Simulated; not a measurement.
# ScCl3: the cost of one run

Program: an electronic-structure code. Level of theory: DFT PBE, scalar-relativistic, plane waves, PAW. These are calculated values, not measurements.

**1. Starting point**

Symmetry: R-3, No. 148, trigonal system. The conventional cell has a = 6.384 Å, b = 6.384 Å, c = 17.780 Å, α = 90.00°, β = 90.00°, γ = 120.00°. Sc (site symmetry 3) is surrounded by 6 Cl at 2.58 Å. Around Cl (site symmetry 1) lie 2 Sc at 2.58 Å.

Coordinates:

```
CELL_PARAMETERS angstrom
3.19200 1.84290 5.92667
-3.19200 1.84290 5.92667
0.00000 -3.68580 5.92667
ATOMIC_POSITIONS crystal
Sc 0.33330 0.33330 0.33330
Sc 0.66670 0.66670 0.66670
Cl 0.08200 0.41530 0.74870
Cl 0.74870 0.08200 0.41530
Cl 0.41530 0.74870 0.08200
Cl 0.91800 0.58470 0.25130
Cl 0.25130 0.91800 0.58470
Cl 0.58470 0.25130 0.91800
```

(A quick probe on a coarse mesh, which set the mesh and smearing, is not shown.)

**3. Coarse relaxation**

input.yaml reads:

```yaml
crystal:
  lattice:
    - [3.1919986625, 1.842901287, 5.92667]
    - [-3.1919986625, 1.842901287, 5.92667]
    - [0.0, -3.6858025741, 5.92667]
  atoms:
    - { symbol: Sc, position: [0.3333, 0.3333, 0.3333] }
    - { symbol: Sc, position: [0.6667, 0.6667, 0.6667] }
    - { symbol: Cl, position: [0.082, 0.4153, 0.7487] }
    - { symbol: Cl, position: [0.7487, 0.082, 0.4153] }
    - { symbol: Cl, position: [0.4153, 0.7487, 0.082] }
    - { symbol: Cl, position: [0.918, 0.5847, 0.2513] }
    - { symbol: Cl, position: [0.2513, 0.918, 0.5847] }
    - { symbol: Cl, position: [0.5847, 0.2513, 0.918] }
basis:
  ecutwfc: 420
kpoints:
  mp_grid: { grid: [3, 3, 3] }
hamiltonian:
  xc: pbe
scf:
  occupations: { method: gaussian, width: 0.1 }
  lower_state_search: "off"
output:
  forces: true
  stress: true
  eigenvalues: true
relax:
  adjacent_minimum: "off"
  f_tol: 0.04
  max_steps: 70
  cell: { stress_tol: 0.4 }
```

Started as:

```bash
$ dft run input.yaml --threads 1 --pin off --max-ram 2560MiB --backend cpu --events-out ev --progress --plain --runs-dir out
```

**Question.** How long does this run take on 1 thread of Arm Neoverse V1, shared host, and how much memory does it need?

About 27 s, with a peak of 0.48 GiB.
